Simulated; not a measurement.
**CO on W(110): molecular dynamics**

Purpose: to see how the atoms of the slab or sheet move when hot. The start is relaxed first. Runs: 120 steps of 1 fs under a Langevin thermostat at 300 K; 170 steps of 1 fs under a Langevin thermostat at 450 K. The slab cell is 2×2, 4 layers thick, and the adsorbate is set down on it by hand.

Method: DFT PBE, plane waves, PAW, scalar-relativistic, no spin polarisation.

### 1 Starting point

The cell holds 18 atoms (COW16): a = 6.320 Å, b = 5.473 Å, c = 17.703 Å, α = 90.00°, β = 90.00°, γ = 54.74°.

The coordinates stand in the first input below.

### 2 Preparing the start

The input, input.yaml:

```yaml
accuracy: low
crystal:
  lattice:
    - [6.32, 0.0, 0.0]
    - [3.16, 4.468915, 0.0]
    - [0.0, 0.0, 17.703372]
  atoms:
    - { symbol: W, position: [-0.25, 0.5, 0.0564864] }
    - { symbol: W, position: [0.25, 0.5, 0.0564864] }
    - { symbol: W, position: [-0.25, 1.0, 0.0564864] }
    - { symbol: W, position: [0.25, 1.0, 0.0564864] }
    - { symbol: W, position: [0.0, 0.0, 0.1827029] }
    - { symbol: W, position: [0.5, 0.0, 0.1827029] }
    - { symbol: W, position: [0.0, 0.5, 0.1827029] }
    - { symbol: W, position: [0.5, 0.5, 0.1827029] }
    - { symbol: W, position: [-0.25, 0.5, 0.3089194] }
    - { symbol: W, position: [0.25, 0.5, 0.3089194] }
    - { symbol: W, position: [-0.25, 1.0, 0.3089194] }
    - { symbol: W, position: [0.25, 1.0, 0.3089194] }
    - { symbol: W, position: [0.0, 0.0, 0.4351359] }
    - { symbol: W, position: [0.5, 0.0, 0.4351359] }
    - { symbol: W, position: [0.0, 0.5, 0.4351359] }
    - { symbol: W, position: [0.5, 0.5, 0.4351359] }
    - { symbol: C, position: [0.3418541, 0.8101294, 0.5481087] }
    - { symbol: O, position: [0.3418541, 0.8101294, 0.6136329] }
basis:
  ecutwfc: 420.0
kpoints:
  mp_grid: { grid: [2, 2, 1] }
hamiltonian:
  xc: pbe
scf:
  occupations: { method: fermi_dirac, width: 0.1 }
  lower_state_search: "off"
relax:
  f_tol: 0.08
  max_steps: 25
  adjacent_minimum: "off"
  constraints: [{ sites: [0, 1, 2, 3] }]
output:
  write_density: true
  write_potential: true
  elf: true
  volumetric_format: npy
```

Started as:

```
> dft run input.yaml --threads 2 --pin off --max-ram 5120MiB --backend cpu --events-out ev --progress --plain --runs-dir out
```

The program printed, cut to the lines that bear on the results:

```text
Warning: RAYON_NUM_THREADS=2 ignored (pool sized by the plan → 2); use --threads N
[...]
Pseudopotentials: kind: paw
Pseudopotential: W, paw, valence charge 14, recommended cutoff 420 eV (normal), W.paw
Pseudopotential: C, paw, valence charge 4, recommended cutoff 420 eV (normal), C.paw
Pseudopotential: O, paw, valence charge 6, recommended cutoff 420 eV (normal), O.paw
Functional definition: PBE
[...]
Crystal: 18 atoms, lattice volume = 500.006 Å³
Basis set: ecut = 420 eV, 9787 PW (Γ), exchange–correlation on 90×80×240 points (8 copies of the dense FFT grid, shifted against one another)
Bands: 141, of which v1, the nominal top of the filled ones, is band 117 counted from 1 (116 counted from 0)
Symmetry: 1 space group operations
Space group: P1 (ITA 1), of the structure as read, at distance tolerance 7.9e-5 Å
k-points: 4
[...]
relax step   7: F+E_penalty+E_count = -166964.13481703 eV  Δ(F+E_penalty+E_count) = -8.762e-3 eV  max|allowed force component| = 1.892e-1 eV/Å  Δτ_max = 0.1950 Å  (8 SCF iters, accepted)
[...]
relax step   9: F+E_penalty+E_count = -166964.13967209 eV  Δ(F+E_penalty+E_count) = -1.925e-3 eV  max|allowed force component| = 8.531e-2 eV/Å  Δτ_max = 0.1497 Å  (8 SCF iters, accepted)
[...]
relax step  10: F+E_penalty+E_count = -166964.14029512 eV  Δ(F+E_penalty+E_count) = -6.230e-4 eV  max|allowed force component| = 6.026e-2 eV/Å  Δτ_max = 0.1115 Å  (7 SCF iters, accepted)
NSCF: frozen V_eff on 4 k-points
[...]
WARN: The output density's exchange-correlation potential varies sharply where the density is thin. Do not read a vacuum level from v_tot or v_xc, or from such a field of the output density. On a cell that repeats whose density bears no net charge and no dipole along the vacuum's axis use [...]
Free energy (F): -166964.140295 eV
[...]
E sigma→0 (E₀):  -166964.001787 eV
Entropy (-TS):   -0.277016 eV (-15.390 meV/atom)
Fermi energy:    9.600715 eV
[...]
```

### 3 The output, continued: start relaxed

Output, continued:

```text
  E_band       = -4192.110387
[...]
  E_kinetic    = 7443.707159
  E_local      = -125901.422945  (includes V_loc(G=0)·N_el)
  E_nonlocal   = 96.772148
  E_hartree    = 60082.962426
  E_xc         = -4378.252113
  E_vxc        = -3954.809019  (∫ρ·V_xc dr)
  E_paw        = -137258.159024  (= ΣΔE_a)
  E_vpaw       = -2042.291525  (= ΣTr[D̂ρ^β])
  E_aug_tail   = 0.001515  (compensation charges beyond the density's cutoff)
  E_ewald      = 32950.527554
  E_smearing   = -0.277016  (= −TS)
  E_closure    = -0.000000  (closes the sum)
  Σ components = -166964.140295   (vs F -166964.140295, Δ=0.00e0)
--- Forces (eV/Å), atoms counted from 1 ---
  atom   1  W     -0.09837086     0.02654868    -0.06286477
  atom   2  W      0.09352696     0.02588890    -0.06192363
  atom   3  W      0.00275142    -0.07385080     0.05082772
  atom   4  W      0.00346301     0.02036073     0.06755118
  atom   5  W     -0.00292213    -0.00461927     0.01226585
  atom   6  W      0.00211372    -0.00359435     0.01077852
  atom   7  W     -0.00061257     0.00040454     0.00080503
  atom   8  W     -0.00039606     0.01463549    -0.00218529
  atom   9  W      0.00261084     0.00297681    -0.00166278
  atom  10  W     -0.00210438     0.00571778    -0.00132832
  atom  11  W     -0.00199928    -0.00332719    -0.01131601
  atom  12  W      0.00093502    -0.00479659    -0.01181997
  atom  13  W      0.01643533    -0.01753945     0.00769530
  atom  14  W     -0.01640089    -0.01851907     0.01001043
  atom  15  W      0.00218394     0.02352594    -0.00586111
  atom  16  W     -0.00177862     0.00919032     0.01650031
  atom  17  C      0.00240426     0.01859201     0.04300661
  atom  18  O     -0.00183880    -0.02157560    -0.06026384
  max |Σ_I F_I| component: 2.15e-4 eV/Å
--- Band table (eV) ---
  k-point 0: bands = ["-64.5261", "-64.4399", "-64.4284", "-64.4263", "-64.3892", "-64.3650", "-64.3333", "-64.3239", "-64.2989", "-64.2919", "-64.2746", "-64.2601", "-64.2589", "-64.2118", "-64.2082", "-64.0242", "-29.4226", "-29.4225", "-29.4016", "-29.3738", "-29.3649", "-29.3234", "-29.2177", "-29.1041", "-29.1017", "-29.0730", "-29.0488", "-29.0145", "-28.9930", "-28.9708", "-28.9548", "-28.9047", "-28.7902", "-28.7445", "-28.6262", "-28.6144", "-28.5971", "-28.5596", "-28.5442", "-28.5231", "-28.5213", "-28.5199", "-28.5082", "-28.5068", "-28.4693", "-28.4504", "-28.3741", "-28.3190", "-28.2246", "-28.2174", "-28.1931", "-28.1900", "-28.1692", "-28.1605", "-28.1473", "-28.0974", "-28.0867", "-28.0209", "-28.0154", "-28.0116", "-27.9679", "-27.9668", "-27.8963", "-27.8321", "-13.8434", "0.0720", "0.5455", "1.8854", "2.8418", "3.1481", "3.1921", "3.3324", "3.5105", "3.6271", "3.6539", "3.6835", "3.6851", "3.7767", "3.9473", "4.1019", "4.7838", "4.7972", "4.8495", "4.8590", "4.9222", "4.9891", "5.4375", "6.1199", "6.1681", "6.1735", "6.1984", "6.2022", "6.4139", "6.6244", "6.6575", "6.6742", "6.6966", "6.8071", "7.4694", "7.7457", "7.8811", "8.0044", "8.1392", "8.1394", "8.2048", "8.2310", "8.2660", "8.3519", "8.6601", "8.7223", "9.4910", "9.8378", "9.8450", "10.1075", "10.1963", "10.2011", "10.2197", "10.2474", "10.5274", "10.6467", "10.8434", "11.2338", "11.2890", "11.4205", "11.4360", "11.4572", "11.4655", "11.5051", "11.6702", "11.7341", "11.7379", "11.7854", "11.7901", "11.8357", "11.8859", "11.9600", "12.0883", "12.2117", "12.3684", "12.3690", "12.3983"]
  k-point 1: bands = ["-64.4716", "-64.4575", "-64.4289", "-64.4246", "-64.3915", "-64.3563", "-64.3449", "-64.3335", "-64.2744", "-64.2738", "-64.2622", "-64.2585", "-64.2583", "-64.2534", "-64.2421", "-64.0314", "-29.1895", "-29.1792", "-29.1647", "-29.1561", "-29.1306", "-29.1034", "-28.9472", "-28.9402", "-28.9034", "-28.8785", "-28.8253", "-28.8166", "-28.7915", "-28.7870", "-28.7799", "-28.7700", "-28.7609", "-28.7497", "-28.6750", "-28.6492", "-28.6295", "-28.6166", "-28.5802", "-28.5385", "-28.4932", "-28.4847", "-28.4784", "-28.4733", "-28.4682", "-28.4504", "-28.4399", "-28.4341", "-28.4275", "-28.4233", "-28.4071", "-28.3858", "-28.3818", "-28.3142", "-28.3114", "-28.2685", "-28.2669", "-28.2635", "-28.2613", "-28.2312", "-28.2282", "-28.1958", "-28.1659", "-28.1483", "-13.8430", "0.2514", "2.6336", "2.8015", "3.0375", "3.1666", "3.1999", "4.1292", "4.2719", "4.4348", "4.4571", "4.9688", "4.9709", "4.9871", "5.0309", "5.2221", "5.2934", "5.7417", "5.8180", "6.1206", "6.1841", "6.3023", "6.3037", "6.3785", "6.4219", "6.5171", "6.5643", "6.6167", "6.6549", "6.8703", "6.9387", "7.2593", "7.3343", "7.3416", "7.3650", "7.4008", "7.4985", "7.7497", "7.7768", "7.8188", "7.8387", "8.1325", "8.3549", "8.4100", "8.4320", "8.5067", "8.5712", "8.6056", "8.6272", "8.6440", "8.7608", "8.7613", "8.8465", "8.9320", "8.9668", "9.3255", "9.4359", "9.6912", "9.8163", "9.9059", "9.9924", "10.0863", "10.1871", "10.3375", "10.3504", "10.4611", "10.5641", "10.7187", "10.8510", "10.8572", "11.0673", "11.0968", "11.4862", "11.6743", "11.7750", "11.9090", "12.0067"]
  k-point 2: bands = ["-64.4907", "-64.4700", "-64.4221", "-64.4045", "-64.4009", "-64.3790", "-64.3285", "-64.3139", "-64.2968", "-64.2953", "-64.2768", "-64.2584", "-64.2390", "-64.2365", "-64.2215", "-64.0278", "-29.2928", "-29.2689", "-29.2233", "-29.2075", "-29.1930", "-29.1821", "-29.1222", "-29.0965", "-29.0669", "-29.0635", "-28.9653", "-28.9279", "-28.9029", "-28.8826", "-28.8332", "-28.8230", "-28.8019", "-28.7400", "-28.7195", "-28.6789", "-28.6676", "-28.6318", "-28.5427", "-28.5358", "-28.5272", "-28.5209", "-28.4824", "-28.4619", "-28.4258", "-28.4193", "-28.3823", "-28.3739", "-28.3542", "-28.3058", "-28.2960", "-28.2869", "-28.2850", "-28.2782", "-28.2258", "-28.2053", "-28.2031", "-28.1770", "-28.1604", "-28.1450", "-28.0040", "-27.9995", "-27.9785", "-27.9088", "-13.8431", "0.2265", "2.2251", "2.2772", "2.7691", "3.1178", "3.1963", "3.4187", "3.6844", "4.6467", "4.7126", "4.7376", "4.7772", "4.8800", "4.9143", "4.9864", "5.0089", "5.0323", "5.0961", "5.4320", "5.4926", "5.9823", "6.0235", "6.2888", "6.3330", "6.3757", "6.4289", "6.5829", "6.6266", "6.7050", "6.7212", "6.8339", "6.8930", "7.1238", "7.1294", "7.2125", "7.2567", "7.4747", "7.5276", "7.6540", "7.6842", "7.7303", "7.7601", "8.0161", "8.0605", "8.0840", "8.1703", "8.5188", "8.5734", "8.6188", "8.6618", "8.7526", "8.8000", "9.5063", "9.7505", "10.0700", "10.2576", "10.2999", "10.3217", "10.4919", "10.5670", "10.9671", "10.9945", "11.0767", "11.0914", "11.2110", "11.2242", "11.2723", "11.4015", "11.4182", "11.6012", "11.7348", "11.8411", "11.9589", "11.9934", "12.1231", "12.2469"]
  k-point 3: bands = ["-64.4907", "-64.4700", "-64.4221", "-64.4045", "-64.4007", "-64.3796", "-64.3276", "-64.3146", "-64.2968", "-64.2953", "-64.2766", "-64.2588", "-64.2390", "-64.2365", "-64.2214", "-64.0278", "-29.2928", "-29.2688", "-29.2231", "-29.2075", "-29.1932", "-29.1821", "-29.1222", "-29.0965", "-29.0668", "-29.0636", "-28.9650", "-28.9280", "-28.9028", "-28.8828", "-28.8332", "-28.8229", "-28.8019", "-28.7400", "-28.7195", "-28.6788", "-28.6680", "-28.6318", "-28.5427", "-28.5360", "-28.5272", "-28.5208", "-28.4823", "-28.4625", "-28.4257", "-28.4194", "-28.3821", "-28.3742", "-28.3537", "-28.3056", "-28.2960", "-28.2869", "-28.2849", "-28.2782", "-28.2261", "-28.2054", "-28.2025", "-28.1769", "-28.1594", "-28.1460", "-28.0040", "-27.9995", "-27.9786", "-27.9090", "-13.8431", "0.2264", "2.2250", "2.2772", "2.7690", "3.1182", "3.1961", "3.4186", "3.6849", "4.6468", "4.7126", "4.7376", "4.7774", "4.8802", "4.9143", "4.9863", "5.0087", "5.0322", "5.0961", "5.4320", "5.4926", "5.9826", "6.0230", "6.2891", "6.3321", "6.3755", "6.4292", "6.5830", "6.6267", "6.7050", "6.7212", "6.8347", "6.8925", "7.1239", "7.1295", "7.2123", "7.2573", "7.4750", "7.5283", "7.6548", "7.6845", "7.7305", "7.7596", "8.0154", "8.0604", "8.0832", "8.1703", "8.5188", "8.5727", "8.6188", "8.6612", "8.7524", "8.8009", "9.5072", "9.7500", "10.0702", "10.2568", "10.2999", "10.3213", "10.4927", "10.5666", "10.9661", "10.9936", "11.0770", "11.0916", "11.2111", "11.2243", "11.2717", "11.4023", "11.4175", "11.6008", "11.7354", "11.8419", "11.9589", "11.9940", "12.1227", "12.2462"]
--- Relaxed structure (10 steps of the walk, 10 accepted, 0 SCFs on fresh bases) ---
  F+E_penalty+E_count = -166964.14029512 eV   max|allowed force component| = 6.026e-2 eV/Å
  atoms:
    - { symbol: W, position: [-0.25, 0.5, 0.05648639999999999] }
    - { symbol: W, position: [0.24999999999999994, 0.5, 0.05648639999999999] }
    - { symbol: W, position: [-0.25, 1.0, 0.05648639999999999] }
    - { symbol: W, position: [0.25, 1.0, 0.05648639999999999] }
    - { symbol: W, position: [0.00031288200000144134, 0.00023493947480534362, 0.17833536725766103] }
    - { symbol: W, position: [0.49960288238236306, 0.00021582051635792954, 0.17833858983462084] }
    - { symbol: W, position: [-8.923224966955745e-5, 0.5001988017470129, 0.17893667431238183] }
    - { symbol: W, position: [0.5000580885591336, 0.4999082982316194, 0.17795707296491292] }
    - { symbol: W, position: [-0.24900633169264916, 0.499645034399564, 0.3044155131598501] }
    - { symbol: W, position: [0.24925775672429787, 0.49959696722048647, 0.30441238526871944] }
    - { symbol: W, position: [-0.25350424698409446, 1.0072849401375377, 0.305606651350291] }
    - { symbol: W, position: [0.25382322407951385, 0.9925615287056238, 0.3058916058429038] }
    - { symbol: W, position: [-0.006221802339252833, 0.004844534763999227, 0.42734813946857697] }
    - { symbol: W, position: [0.5018683243127487, 0.004866574785547299, 0.4273307729708633] }
    - { symbol: W, position: [0.001580926584461545, 0.49645177003482444, 0.42424466912983366] }
    - { symbol: W, position: [0.49664802771220207, 0.5063730458160671, 0.43629209713313216] }
    - { symbol: C, position: [0.42974627423381156, 0.6397697250392601, 0.5458914610695078] }
    - { symbol: O, position: [0.39364462820224033, 0.7119842475237741, 0.6090922267827551] }
```

It took 80 s on 2 threads of an Arm CPU, shared host; peak memory 1.1 GiB.

Step by step:

```csv
step,energy from step 1 (eV/cell),largest force component (eV/Å)
1,0.0000,2.2876
2,-0.7568,1.5528
3,-1.1018,2.6816
4,-1.2154,0.5665
5,-1.2540,0.6031
6,-1.2764,0.1114
7,-1.2852,0.1892
8,-1.2881,0.0449
9,-1.2900,0.0853
10,-1.2907,0.0603
```

Step 1 is the start. 4 atoms are held fixed.

The atom that moved most is C17, by 0.76 Å.

### 4 Run 1

120 steps of 1 fs under a Langevin thermostat at 300 K, from the relaxed start.

The input, input.yaml:

```yaml
accuracy: low
crystal:
  lattice:
    - [6.32, 0.0, 0.0]
    - [3.16, 4.468915, 0.0]
    - [0.0, 0.0, 17.703372]
  atoms:
    - { symbol: W, position: [-0.25, 0.5, 0.0564864] }
    - { symbol: W, position: [0.25, 0.5, 0.0564864] }
    - { symbol: W, position: [-0.25, 1.0, 0.0564864] }
    - { symbol: W, position: [0.25, 1.0, 0.0564864] }
    - { symbol: W, position: [0.00031288, 0.00023494, 0.17833537] }
    - { symbol: W, position: [0.49960288, 0.00021582, 0.17833859] }
    - { symbol: W, position: [-8.923e-05, 0.5001988, 0.17893667] }
    - { symbol: W, position: [0.50005809, 0.4999083, 0.17795707] }
    - { symbol: W, position: [-0.24900633, 0.49964503, 0.30441551] }
    - { symbol: W, position: [0.24925776, 0.49959697, 0.30441239] }
    - { symbol: W, position: [-0.25350425, 1.00728494, 0.30560665] }
    - { symbol: W, position: [0.25382322, 0.99256153, 0.30589161] }
    - { symbol: W, position: [-0.0062218, 0.00484453, 0.42734814] }
    - { symbol: W, position: [0.50186832, 0.00486657, 0.42733077] }
    - { symbol: W, position: [0.00158093, 0.49645177, 0.42424467] }
    - { symbol: W, position: [0.49664803, 0.50637305, 0.4362921] }
    - { symbol: C, position: [0.42974627, 0.63976973, 0.54589146] }
    - { symbol: O, position: [0.39364463, 0.71198425, 0.60909223] }
basis:
  ecutwfc: 420.0
kpoints:
  mp_grid: { grid: [2, 2, 1] }
hamiltonian:
  xc: pbe
scf:
  occupations: { method: fermi_dirac, width: 0.1 }
  lower_state_search: "off"
md:
  timestep: 1
  n_steps: 120
  ensemble: nvt_langevin
  temperature: 300.0
  initial_velocities: maxwell_boltzmann
  seed: 313969
  friction: 0.01
  constraints: [{ sites: [0, 1, 2, 3] }]
```

Started as:

```
> dft run input.yaml --threads 2 --pin off --max-ram 5120MiB --backend cpu --events-out ev --progress --plain --runs-dir out
```

The program printed, cut to the lines that bear on the results:

```text
Warning: md: disabling space-group detection — thermal motion breaks the input geometry's symmetry, so no spatial operation reduces the k-mesh or symmetrises the density; time reversal is kept, so that k and −k are solved as one point where they differ and the mesh holds both, and exact [...]
Warning: RAYON_NUM_THREADS=2 ignored (pool sized by the plan → 2); use --threads N
[...]
[... 3 set-up lines as earlier in the session ...]
[...]
md step    16: t =    16.00 fs  T =   244.4 K  F+E_penalty+E_count = -166964.04100350 eV  E_kin = 0.442273 eV  (5 SCF iters)
[...]
md step    24: t =    24.00 fs  T =   184.8 K  F+E_penalty+E_count = -166963.94554842 eV  E_kin = 0.334372 eV  (4 SCF iters)
[...]
md step    32: t =    32.00 fs  T =   147.0 K  F+E_penalty+E_count = -166963.84773524 eV  E_kin = 0.265981 eV  (4 SCF iters)
md step    33: t =    33.00 fs  T =   134.7 K  F+E_penalty+E_count = -166963.83621101 eV  E_kin = 0.243743 eV  (5 SCF iters)
md step    34: t =    34.00 fs  T =   128.8 K  F+E_penalty+E_count = -166963.82469456 eV  E_kin = 0.233017 eV  (5 SCF iters)
```

### 5 The output, continued: dynamics from the start

The log, continued, cut to the lines that bear on the results:

```text
md step    35: t =    35.00 fs  T =   116.8 K  F+E_penalty+E_count = -166963.81344271 eV  E_kin = 0.211365 eV  (4 SCF iters)
[...]
md step    56: t =    56.00 fs  T =   199.3 K  F+E_penalty+E_count = -166963.80747030 eV  E_kin = 0.360667 eV  (4 SCF iters)
[...]
md step    77: t =    77.00 fs  T =   284.8 K  F+E_penalty+E_count = -166963.83663343 eV  E_kin = 0.515307 eV  (5 SCF iters)
[...]
  atom   3  W     -0.02002739    -0.22923250    -0.03303624
  atom   4  W      0.08492537    -0.18489091     0.08552446
  atom   5  W      0.39798482     0.54321703    -0.02596302
  atom   6  W     -0.30423633    -0.83077199    -0.31559406
  atom   7  W     -0.14497827     0.64662333     0.76616678
  atom   8  W      1.21779798     0.83900822    -0.38694476
[...]
--- MD trajectory: 120 steps, t = 0.0 → 120.0 fs ---
  final state: T = 174.3 K   F+E_penalty+E_count = -166963.39534796 eV   E_kin = 0.315395 eV
```

It took 11 min on 2 threads of an Arm CPU, shared host; peak memory 1.3 GiB.

(Part 1 of 3 ends here.)
